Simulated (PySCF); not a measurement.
# GeH4 (germane): CCSD(T)/def2-TZVP

What is the vertical ionisation energy of GeH4 (germane) at CCSD(T)/def2-TZVP? 

The calculation is run with PySCF 2.14.0.

3 further runs of the same task are left out: 3 set aside as unsound or not needed. Runs told in other sessions of the task aren't counted.

## Step 1: The structure to begin with

The species is GeH4 (5 atoms), meant as a singlet with charge 0. SMILES: `[GeH4]`. Geometry: relaxed at PBE0-D4/def2-TZVP.

Bond lengths: Ge1–H2 1.534 Å, Ge1–H3 1.534 Å, Ge1–H4 1.534 Å, Ge1–H5 1.534 Å. Angles: H2–Ge1–H3 109.5°, H2–Ge1–H4 109.5°, H2–Ge1–H5 109.5°, H3–Ge1–H4 109.5°, H3–Ge1–H5 109.5°, H4–Ge1–H5 109.5°.

## Step 2: The energy at CCSD(T)/def2-TZVP

The input, calc.py:

```python
from pyscf import gto, scf, cc

system = gto.M(
    atom='''
Ge     0.000189     0.000189     0.000000
H      2.169595    -1.429200     1.286148
H     -2.340993    -0.056692     1.708690
H     -0.622098    -1.264416    -2.533367
H      0.793307     2.750307    -0.461282
''',
    max_memory=1860,
    basis='def2-tzvp',
    verbose=3,
    charge=0,
    unit='bohr',
)

mf = scf.RHF(system)
mf.conv_tol = 1e-10
mf.kernel()
if not mf.converged:
    mf = mf.newton().run(mf.mo_coeff, mf.mo_occ)

mycc = cc.CCSD(mf, frozen=9)
mycc.kernel()
e_t = mycc.ccsd_t()
e_tot = mycc.e_tot + e_t
print('E(%s) = %.9f' % ('CCSD(T)', e_tot))
```

Command:

```
OMP_NUM_THREADS=1 python calc.py
```

Log:

```text
converged SCF energy = -2077.67820116317
E(CCSD) = -2077.965428773407  E_corr = -0.2872276102405504
CCSD(T) correction = -0.00807210139011353
E(CCSD(T)) = -2077.973500875
```

Run time: 8.1 s. Hardware: 1 thread of Arm Neoverse V1, shared host; peak memory 0.23 GiB.

## Step 3: The doublet cation, same level

The input, input.py:

```python
from pyscf import gto, cc

mol = gto.M(
    atom='''
Ge   0.000100   0.000100   0.000000
H    1.148100  -0.756300   0.680600
H   -1.238800  -0.030000   0.904200
H   -0.329200  -0.669100  -1.340600
H    0.419800   1.455400  -0.244100
''',
    max_memory=1860,
    spin=1,
    basis='def2-tzvp',
    charge=1,
    verbose=3,
)

mf = mol.UHF()
mf.conv_tol = 1e-10
mf.kernel()
if not mf.converged:
    mf = mf.newton().run(mf.mo_coeff, mf.mo_occ)

mycc = cc.CCSD(mf, frozen=9)
mycc.kernel()
e_t = mycc.ccsd_t()
e_final = mycc.e_tot + e_t
print('E(%s) = %.9f' % ('CCSD(T)', e_final))
```

Command:

```
OMP_NUM_THREADS=1 python input.py
```

Log:

```text
converged SCF energy = -2077.25027553881  <S^2> = 0.76151532  2S+1 = 2.0114824
E(UCCSD) = -2077.510304054435  E_corr = -0.2600285156215159
UCCSD(T) correction = -0.00798563389141592
E(CCSD(T)) = -2077.518289688
```

Wall time 48 s (1 thread of Arm Neoverse V1, shared host); peak memory 0.77 GiB.

## Step 4: What came out

Level: CCSD(T)/def2-TZVP, 9 core orbitals frozen.

```
                                                                  quantity           value
                                                singlet GeH4: total energy  -2077.97350 Eh
                        singlet GeH4: dipole moment (Hartree–Fock density)          0.00 D
                         singlet GeH4: HOMO energy (Hartree–Fock orbitals)       -12.88 eV
                         singlet GeH4: LUMO energy (Hartree–Fock orbitals)         4.09 eV
                       singlet GeH4: HOMO–LUMO gap (Hartree–Fock orbitals)        16.97 eV
                 singlet GeH4: correlation energy (9 core orbitals frozen)      -295.3 mEh
                                              singlet GeH4: (T) correction       -8.07 mEh
                                               singlet GeH4: T1 diagnostic           0.012
                                              doublet cation: total energy  -2077.51829 Eh
doublet cation: HOMO energy (Hartree–Fock orbitals) (highest over α and β)       -19.39 eV
 doublet cation: LUMO energy (Hartree–Fock orbitals) (lowest over α and β)       -10.55 eV
               doublet cation: correlation energy (9 core orbitals frozen)      -268.0 mEh
                                            doublet cation: (T) correction       -7.99 mEh
                         doublet cation: ⟨S²⟩ of the reference determinant           0.762
                                             doublet cation: T1 diagnostic           0.017
                        vertical ionisation energy (to the doublet cation)       12.387 eV
```

What this shows: The vertical ionisation energy comes to 12.39 eV (286 kcal/mol). The triples (singlet GeH4) make up 2.7 % of the correlation energy. The triples (doublet cation) make up 3.0 % of the correlation energy.
